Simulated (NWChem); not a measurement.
C$_{3}$H$_{6}$ClF; SMILES CC(Cl)(F)C

```xyz
11

C      0.6490     0.8368     1.2826
C     -0.0053     0.3570     0.0000
C      0.6490     0.8368    -1.2826
F     -1.3186     0.7692     0.0000
Cl    -0.0339    -1.4841     0.0000
H      0.0978     0.4613     2.1480
H      1.6857     0.4970     1.3433
H      0.6305     1.9325     1.3001
H      0.0978     0.4613    -2.1480
H      1.6857     0.4970    -1.3433
H      0.6305     1.9325    -1.3001
```
Atoms are numbered in this order, from 1.

Program: NWChem. Geometry optimised at B3LYP/6-31G*; all other runs use it. Pople sets run with spherical d functions.

| quantity | level | value |
|---|---|---|
| dipole in solution (D) in water | B3LYP/6-31G*, SMD | 3.23 |
| vertical, lowest excitation, singlet (eV) | B3LYP/def2-SVPD, TDA | 6.99 |
| vertical ionisation energy, ΔSCF (eV) | B3LYP/def2-SVP | 10.91 |
| isotropic polarisability (bohr³), static | B3LYP/def2-SVPD | 54.8 |
| dipole (D) | B3LYP/6-31G* | 2.49 |
| highest harmonic frequency (cm⁻¹) | B3LYP/6-31G* | 3168 |
